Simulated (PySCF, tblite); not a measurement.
**C₄H₁₄BPS: geometry, infrared bands and NMR shifts**

Wanted: the infrared bands and NMR shifts of C₄H₁₄BPS (`[BH3-][P@H+](CC)CSC`), by calculation.

The runs use tblite 0.8.0 and PySCF 2.14.0, with density-fitted response routines of our own; the level of theory stands in each step. All values are computed, except where a source is named. Atoms count from 0, in the outputs and in this text.

## 1. The molecule as given

21 atoms, charge 0, multiplicity 1; geometry from: force field or distance geometry start.

Bonds of the start (Å): B0–P1 1.89, P1–C2 1.79, C2–C3 1.52, P1–C4 1.81, C4–S5 1.82, S5–C6 1.82, B0–H7 1.17, B0–H8 1.20, B0–H9 1.18, P1–H10 1.41, C2–H11 1.12, C2–H12 1.11, C3–H13 1.12, C3–H14 1.11, C3–H15 1.10, C4–H16 1.11, C4–H17 1.12, C6–H18 1.11, C6–H19 1.13, C6–H20 1.10.

## 2. Geometry optimisation with GFN2-xTB

The job: settings as JSON, then the geometry in Å.

```
{"job": {"kind": "relax", "xc": "GFN2-xTB", "basis": "xTB"}, "charge": 0, "multiplicity": 1}
B     -0.710500    -0.722000    -2.043400
P     -0.706500    -0.635700    -0.158300
C     -1.470700     0.915600     0.317400
C     -2.692600     0.571400     1.150500
C      0.985700    -0.801400     0.462100
S      1.787500     0.817400     0.703400
C      3.549200     0.555900     0.310600
H     -0.101200    -1.678900    -2.342500
H     -1.863300    -0.812300    -2.359400
H     -0.266600     0.291100    -2.462000
H     -1.447400    -1.707100     0.369500
H     -1.792600     1.470900    -0.597400
H     -0.775300     1.577700     0.866800
H     -2.329200     0.272000     2.168200
H     -3.372700     1.443100     1.174900
H     -3.206400    -0.258100     0.645300
H      1.071300    -1.395800     1.389900
H      1.591400    -1.314700    -0.330500
H      4.003300     1.469400    -0.124600
H      4.088800     0.245700     1.253300
H      3.648800    -0.287200    -0.394300
```

Run with:

```sh
$ OMP_NUM_THREADS=1 python probes_run.py task.json out
```

This one command runs all jobs of the session in turn.

What it wrote:

```text
step      E/eV     max force
  0    -616.72837    2.320
  1    -616.92674    1.083
  2    -617.01791    0.806
  3    -617.06761    0.622
  4    -617.12897    0.472
  5    -617.15628    0.348
  6    -617.17695    0.304
  7    -617.19366    0.300
  8    -617.21088    0.273
  9    -617.22400    0.251
 10    -617.23272    0.200
 11    -617.23870    0.189
 12    -617.24372    0.172
 13    -617.24834    0.137
 14    -617.25228    0.145
 15    -617.25521    0.118
 16    -617.25789    0.142
 17    -617.26115    0.147
 18    -617.26527    0.175
 19    -617.26995    0.163
 20    -617.27456    0.167
 21    -617.27891    0.189
 22    -617.28345    0.191
 23    -617.28826    0.171
 24    -617.29232    0.161
 25    -617.29535    0.120
 26    -617.29823    0.155
 27    -617.30215    0.192
 28    -617.30738    0.213
 29    -617.31247    0.153
 30    -617.31649    0.133
 31    -617.32026    0.162
 32    -617.32487    0.255
 33    -617.33030    0.270
 34    -617.33489    0.168
 35    -617.33673    0.155
 36    -617.33902    0.113
 37    -617.34034    0.092
 38    -617.34298    0.067
 39    -617.34395    0.057
 40    -617.34490    0.066
 41    -617.34560    0.069
 42    -617.34646    0.065
 43    -617.34731    0.077
 44    -617.34819    0.081
 45    -617.34894    0.059
 46    -617.34957    0.049
 47    -617.35018    0.056
 48    -617.35080    0.061
 49    -617.35132    0.058
 50    -617.35165    0.037
 51    -617.35189    0.043
 52    -617.35215    0.044
 53    -617.35245    0.062
 54    -617.35274    0.057
 55    -617.35293    0.033
 56    -617.35309    0.028
 57    -617.35327    0.035
 58    -617.35350    0.048
 59    -617.35376    0.043
 60    -617.35403    0.038
 61    -617.35435    0.043
 62    -617.35477    0.061
 63    -617.35531    0.082
 64    -617.35591    0.071
 65    -617.35642    0.054
 66    -617.35678    0.042
 67    -617.35703    0.032
 68    -617.35722    0.030
 69    -617.35737    0.032
 70    -617.35752    0.029
 71    -617.35766    0.025
 72    -617.35779    0.029
 73    -617.35790    0.027
 74    -617.35800    0.022
 75    -617.35813    0.028
 76    -617.35830    0.030
 77    -617.35849    0.039
 78    -617.35869    0.032
 79    -617.35888    0.031
 80    -617.35912    0.032
 81    -617.35948    0.050
 82    -617.35999    0.072
 83    -617.36056    0.068
 84    -617.36108    0.046
 85    -617.36151    0.047
 86    -617.36194    0.045
 87    -617.36237    0.055
 88    -617.36278    0.043
 89    -617.36313    0.049
 90    -617.36348    0.049
 91    -617.36387    0.049
 92    -617.36429    0.044
 93    -617.36459    0.034
 94    -617.36478    0.043
 95    -617.36492    0.039
 96    -617.36518    0.035
 97    -617.36561    0.045
 98    -617.36631    0.062
 99    -617.36708    0.067
100    -617.36783    0.060
101    -617.36858    0.071
102    -617.36918    0.072
103    -617.37021    0.063
104    -617.37139    0.061
105    -617.37211    0.061
106    -617.37294    0.062
107    -617.37445    0.076
108    -617.37612    0.078
109    -617.37759    0.077
110    -617.37910    0.071
111    -617.38045    0.123
112    -617.38217    0.112
113    -617.38448    0.107
114    -617.38803    0.102
115    -617.38983    0.102
116    -617.39281    0.110
117    -617.39659    0.173
118    -617.40176    0.215
119    -617.41166    0.232
120    -617.41849    0.208
121    -617.42340    0.283
122    -617.42971    0.181
123    -617.43309    0.127
124    -617.43758    0.283
125    -617.44278    0.207
126    -617.45063    0.197
127    -617.45664    0.160
128    -617.46104    0.166
129    -617.46494    0.147
130    -617.46767    0.139
131    -617.47057    0.176
132    -617.47347    0.140
133    -617.47638    0.097
134    -617.47894    0.098
135    -617.47976    0.089
136    -617.48129    0.079
137    -617.48278    0.068
138    -617.48396    0.064
139    -617.48463    0.061
140    -617.48512    0.049
141    -617.48552    0.043
142    -617.48585    0.031
143    -617.48610    0.033
144    -617.48639    0.035
145    -617.48680    0.045
146    -617.48734    0.068
147    -617.48790    0.068
148    -617.48843    0.063
149    -617.48894    0.060
150    -617.48954    0.065
151    -617.49024    0.072
152    -617.49108    0.084
153    -617.49197    0.088
154    -617.49289    0.073
155    -617.49374    0.058
156    -617.49452    0.060
157    -617.49510    0.050
158    -617.49561    0.049
159    -617.49605    0.045
160    -617.49651    0.050
161    -617.49694    0.045
162    -617.49736    0.044
163    -617.49773    0.040
164    -617.49809    0.051
165    -617.49840    0.037
166    -617.49871    0.039
167    -617.49901    0.035
168    -617.49937    0.057
169    -617.49980    0.063
170    -617.50024    0.052
171    -617.50053    0.038
172    -617.50071    0.024
173    -617.50082    0.025
174    -617.50097    0.033
175    -617.50115    0.037
176    -617.50137    0.046
177    -617.50164    0.050
178    -617.50201    0.060
179    -617.50249    0.066
180    -617.50308    0.062
181    -617.50370    0.062
182    -617.50439    0.065
183    -617.50517    0.083
184    -617.50626    0.109
185    -617.50737    0.090
186    -617.50835    0.059
187    -617.50895    0.050
188    -617.50955    0.041
189    -617.50981    0.029
190    -617.50997    0.029
191    -617.51007    0.027
192    -617.51021    0.020
193    -617.51032    0.026
194    -617.51045    0.026
195    -617.51058    0.024
196    -617.51071    0.026
197    -617.51089    0.026
198    -617.51114    0.030
199    -617.51149    0.038
200    -617.51191    0.042
201    -617.51249    0.057
202    -617.51318    0.072
203    -617.51432    0.084
204    -617.51564    0.098
205    -617.51751    0.081
206    -617.51841    0.117
207    -617.51963    0.110
208    -617.52058    0.140
209    -617.52183    0.106
210    -617.52318    0.052
211    -617.52405    0.091
212    -617.52463    0.076
213    -617.52534    0.055
214    -617.52596    0.050
215    -617.52658    0.058
216    -617.52724    0.062
217    -617.52777    0.080
218    -617.52827    0.089
219    -617.52898    0.047
220    -617.52971    0.056
221    -617.53064    0.054
222    -617.53165    0.082
223    -617.53268    0.095
224    -617.53442    0.063
225    -617.53523    0.107
226    -617.53579    0.050
227    -617.53613    0.072
228    -617.53628    0.070
229    -617.53664    0.028
230    -617.53689    0.026
231    -617.53718    0.026
232    -617.53732    0.030
233    -617.53741    0.019
234    -617.53747    0.016
235    -617.53756    0.018
236    -617.53758    0.014
237    -617.53762    0.013
238    -617.53764    0.010
```

The steps of the relaxation: (not every step is listed)

```
step  energy from step 0 (eV)  largest force (eV/Å)
   0                   0.0000                2.3203
   1                  -0.1984                1.0827
   2                  -0.2895                0.8059
   3                  -0.3392                0.6217
   4                  -0.4006                0.4718
   5                  -0.4279                0.3483
   6                  -0.4486                0.3043
   7                  -0.4653                0.2999
   8                  -0.4825                0.2725
  30                  -0.5881                0.1335
  52                  -0.6238                0.0444
  74                  -0.6296                0.0217
  96                  -0.6368                0.0347
 118                  -0.6734                0.2145
 140                  -0.7568                0.0490
 162                  -0.7690                0.0437
 184                  -0.7779                0.1086
 206                  -0.7900                0.1174
 228                  -0.8079                0.0696
 233                  -0.8090                0.0193
 234                  -0.8091                0.0162
 235                  -0.8092                0.0178
 236                  -0.8092                0.0141
 237                  -0.8092                0.0128
 238                  -0.8093                0.0102
```

Close pairs (by a distance rule), those that changed most:

```
  bond  before (Å)  after (Å)  change (Å)
 P1–C2       1.794      1.839      +0.045
 P1–C4       1.810      1.854      +0.044
C6–H19       1.130      1.087      -0.043
C3–H13       1.121      1.089      -0.032
C4–H17       1.122      1.091      -0.031
 B0–P1       1.887      1.916      +0.029
C6–H18       1.109      1.085      -0.024
C2–H11       1.118      1.095      -0.022
```

The final coordinates are the input of the step that follows.

## 3. Vibrational analysis with GFN2-xTB

The job: settings as JSON, then the geometry in Å.

```
{"job": {"kind": "ir", "xc": "GFN2-xTB", "basis": "xTB"}, "charge": 0, "multiplicity": 1}
B     -0.325344    -0.817284    -1.706963
P     -0.381470    -0.691248     0.204232
C     -1.349782     0.687051     0.941653
C     -2.778809     0.686432     0.415063
C      1.185388    -0.598234     1.191179
S      2.081016     0.958307     0.880119
C      2.937478     0.516164    -0.654585
H      0.476131    -1.665090    -1.955991
H     -1.437104    -1.119290    -2.011682
H     -0.016998     0.271881    -2.087569
H     -0.946825    -1.777924     0.879545
H     -0.840107     1.614108     0.658664
H     -1.332173     0.607772     2.032413
H     -3.283818    -0.242456     0.676861
H     -3.341099     1.516941     0.837478
H     -2.778585     0.779590    -0.668432
H      0.964364    -0.615464     2.259430
H      1.844438    -1.430671     0.940180
H      3.426410     1.418046    -1.008297
H      3.678702    -0.250309    -0.443024
H      2.209266     0.168621    -1.380746
```

What it wrote:

```text
mode    cm-1     km/mol
  1      39.3      4.83
  2      54.9      1.08
  3      88.2      4.89
  4     131.1      1.93
  5     149.5      1.88
  6     156.2      8.22
  7     159.8      1.99
  8     195.8      0.87
  9     228.7      1.22
 10     233.9      0.29
 11     288.6      0.95
 12     328.2      5.32
 13     525.4      2.69
 14     631.8      0.49
 15     665.0      7.96
 16     697.1      3.69
 17     729.8     20.85
 18     734.5      6.89
 19     754.3     22.35
 20     780.4     35.03
 21     793.3     19.50
 22     848.3     30.45
 23     889.0    102.65
 24     950.0     28.18
 25     954.7      2.29
 26    1008.7     30.56
 27    1020.6     34.54
 28    1058.5     19.44
 29    1077.7     13.66
 30    1088.7    115.00
 31    1140.7     11.13
 32    1211.0     12.96
 33    1213.9     40.14
 34    1218.4     21.36
 35    1255.0      5.11
 36    1315.5      1.21
 37    1381.9      1.51
 38    1406.2      3.74
 39    1432.0      0.12
 40    1440.1      6.69
 41    1446.6      4.23
 42    1489.6      5.37
 43    1494.0      4.63
 44    2244.4    271.33
 45    2410.9    157.04
 46    2424.5    171.65
 47    2440.6    134.58
 48    2934.0     13.84
 49    2940.8     14.23
 50    2956.5      2.40
 51    2966.5      5.49
 52    3017.4     11.33
 53    3017.7     26.18
 54    3028.4     31.17
 55    3042.3      3.40
 56    3043.4      8.06
 57    3062.6      2.02
```

The strongest bands and the atoms that carry them (share of the mass-weighted mode):

```
cm⁻¹  km/mol                               atoms
 780    35.0  H9 15 %, P1 12 %, C4 11 %, H7 10 %
 889   102.7                            H10 61 %
1089   115.0  H9 27 %, H7 26 %, H8 22 %, B0 15 %
1214    40.1           H9 36 %, H7 20 %, H8 11 %
2244   271.3                            H10 97 %
2411   157.0                             H9 88 %
2424   171.7                    H7 80 %, H8 11 %
2441   134.6                    H8 81 %, H7 11 %
```

## 4. Shielding tensors: PBE0/pcSseg-1

Settings changed since step 3:

```diff
@@ -1,2 +1,2 @@
-{"job": {"kind": "ir", "xc": "GFN2-xTB", "basis": "xTB"}, "charge": 0, "multiplicity": 1}
+{"job": {"kind": "nmr", "xc": "PBE0", "basis": "pcSseg-1"}, "charge": 0, "multiplicity": 1}
 B     -0.325344    -0.817284    -1.706963
```

Level: GIAO PBE0/pcSseg-1 NMR shielding, non-relativistic, gas phase.

What it wrote:

```text
coarse grid: 17360 points
cycle   1  E = -924.5563417467  dE =  4.468e-01  |g| = 4.755e-01  |ddm| = 3.912e+00
cycle   2  E = -924.5569493144  dE = -6.076e-04  |g| = 4.792e-01  |ddm| = 1.196e+00
cycle   3  E = -924.6270265559  dE = -7.008e-02  |g| = 6.176e-02  |ddm| = 6.346e-01
cycle   4  E = -924.6278393884  dE = -8.128e-04  |g| = 2.923e-02  |ddm| = 8.691e-02
cycle   5  E = -924.6280592324  dE = -2.198e-04  |g| = 5.931e-03  |ddm| = 3.037e-02
cycle   6  E = -924.6280683735  dE = -9.141e-06  |g| = 1.270e-03  |ddm| = 8.741e-03
final grid: 154920 points
cycle   7  E = -924.6733834620  dE = -4.731e-05  |g| = 1.136e-02  |ddm| = 3.909e-02
cycle   8  E = -924.6733715925  dE =  1.187e-05  |g| = 1.339e-02  |ddm| = 1.992e-02
cycle   9  E = -924.6734161226  dE = -4.453e-05  |g| = 7.998e-04  |ddm| = 1.125e-02
cycle  10  E = -924.6734163059  dE = -1.833e-07  |g| = 2.121e-04  |ddm| = 1.192e-03
cycle  11  E = -924.6734163166  dE = -1.074e-08  |g| = 8.087e-05  |ddm| = 3.060e-04
cycle  12  E = -924.6734163183  dE = -1.676e-09  |g| = 2.337e-05  |ddm| = 1.008e-04
cycle  13  E = -924.6734163185  dE = -1.394e-10  |g| = 4.009e-06  |ddm| = 2.540e-05
converged SCF energy = -924.6734163185

GIAO shielding tensors (ppm)
atom      isotropic    diamagn.    paramagn.     s11        s22        s33       span
  0 B      152.679     191.271     -38.592    149.680    151.487    156.869      7.190
  1 P      350.964     968.981    -618.017    289.893    353.625    409.374    119.481
  2 C      165.459     256.754     -91.295    149.588    169.553    177.237     27.650
  3 C      176.123     246.073     -69.950    170.192    171.509    186.668     16.476
  4 C      151.664     257.568    -105.904    144.939    149.779    160.272     15.333
  5 S      573.792    1058.003    -484.211    425.990    501.168    794.219    368.230
  6 C      164.018     252.226     -88.208    145.779    161.807    184.470     38.691
  7 H       31.031      30.076       0.956     27.593     29.583     35.918      8.325
  8 H       30.821      29.721       1.100     26.594     29.874     35.995      9.400
  9 H       30.930      30.428       0.502     28.051     30.149     34.592      6.541
 10 H       27.022      32.534      -5.512     22.720     25.048     33.297     10.577
 11 H       29.310      33.306      -3.996     23.598     29.994     34.338     10.740
 12 H       30.208      33.095      -2.888     24.479     29.897     36.246     11.767
 13 H       30.835      29.150       1.686     25.966     28.892     37.649     11.683
 14 H       30.272      27.350       2.922     25.046     27.315     38.456     13.410
 15 H       30.177      29.432       0.745     24.619     30.191     35.722     11.103
 16 H       29.074      32.773      -3.699     23.005     28.191     36.027     13.022
 17 H       29.216      32.901      -3.685     24.094     28.238     35.316     11.222
 18 H       29.969      29.234       0.735     24.995     26.315     38.598     13.603
 19 H       29.527      29.456       0.072     24.529     26.968     37.085     12.556
 20 H       28.505      31.172      -2.667     20.873     29.841     34.800     13.927
```

Run time: 42 s. Hardware: 1 thread of Arm Neoverse V1, shared host; peak memory 0.85 GiB.

The references, computed at this level on geometries of the same kind, shield at (ppm): 1H TMS 31.72, 13C TMS 186.9, 31P H3PO4 318.4, 11B BF3·OEt2 100.1, 33S CS2 504. Their shielding less the atom's gives the shift. The references are single molecules in the gas phase, so shifts against H2O, NH3, PH3, H3PO4 or CFCl3 are not on the usual liquid scales and can be off by tens of ppm. Atoms listed in one row are averaged.

```
        atoms                                environment  σ (ppm)  δ (ppm)  δ scaled to CDCl3
           C4                  sp3 CH2 bonded to P and S    151.7     35.3               28.1
           C6                  methyl carbon bonded to S    164.0     22.9               16.0
           C2                        sp3 CH2 bonded to P    165.5     21.5               19.0
           C3                              methyl carbon    176.1     10.8                8.6
          H10  hydrogen on a phosphorus bonded to 2 C, B    27.02     4.70                  –
          H16   hydrogen on an sp3 CH2 bonded to P and S    29.07     2.64               2.60
          H17   hydrogen on an sp3 CH2 bonded to P and S    29.22     2.50               2.46
          H11         hydrogen on an sp3 CH2 bonded to P    29.31     2.41               2.37
H18, H19, H20    hydrogen on a methyl carbon bonded to S    29.33     2.38               2.35
          H12         hydrogen on an sp3 CH2 bonded to P    30.21     1.51               1.53
H13, H14, H15                hydrogen on a methyl carbon    30.43     1.29               1.32
   H7, H8, H9            hydrogen on a boron bonded to P    30.93     0.79                  –
           B0                     boron bonded to P, 3 H    152.7    -52.6                  –
           P1             phosphorus bonded to 2 C, B, H    351.0    -32.6                  –
           S5                             sulfide sulfur      574      -70                  –
```

The scaled column applies a straight-line fit of computed shieldings to shifts measured in CDCl3, with any fitted terms for Cl, Br or S neighbours (root-mean-square error 0.16 ppm for H, 1.9 ppm for C).

The run also stored atomic charges by several schemes (e):

```
atoms  Mulliken    IAO  Hirshfeld  ESP fit
   B0     -0.28  -0.69      -0.16    -0.33
   P1      0.33   0.90       0.35     0.58
   C2     -0.47  -0.45      -0.10     0.04
   C3     -0.27  -0.42      -0.11    -0.40
   C4     -0.52  -0.54      -0.11    -0.69
   S5     -0.05   0.09       0.01    -0.13
   C6     -0.40  -0.50      -0.12    -0.34
```

Mayer bond orders: B0–P1 0.83, P1–C2 0.96, C2–C3 1.05, P1–C4 0.92, C4–S5 1.00, S5–C6 0.99.

## 5. Summary of results

| quantity | value |
| --- | --- |
| strongest single infrared mode (GFN2-xTB) | 2244 cm⁻¹, 271 km/mol |
| zero-point energy (GFN2-xTB) | 106.1 kcal/mol |
| 13C shifts against TMS (PBE0/pcSseg-1) | 35.3, 22.9, 21.5, 10.8 ppm |
| 1H shifts against TMS (PBE0/pcSseg-1, means over atoms taken as alike) | 4.70, 2.64, 2.50, 2.41, 2.38, 1.51, 1.29, 0.79 ppm |
| 11B shifts against BF3·OEt2 (PBE0/pcSseg-1) | -52.6 ppm |
| 31P shifts against H3PO4 (PBE0/pcSseg-1) | -32.6 ppm |
| 33S shifts against CS2 (PBE0/pcSseg-1) | -70 ppm |

**Reading.** The optimisation took 238 steps and gained 0.809 eV; among the close pairs (by a distance rule), P1–C2 changed most, from 1.794 to 1.839 Å. All 57 modes are real, so the xTB geometry is a minimum. The strongest single mode, at 2244 cm⁻¹, moves mainly H10. GFN2-xTB is a fitted tight-binding method: band positions and strengths are rough. Its intensities can rank the bands wrongly. At PBE0/pcSseg-1: The widest tensor belongs to S5: span 368 ppm, with a paramagnetic part of -484 ppm.
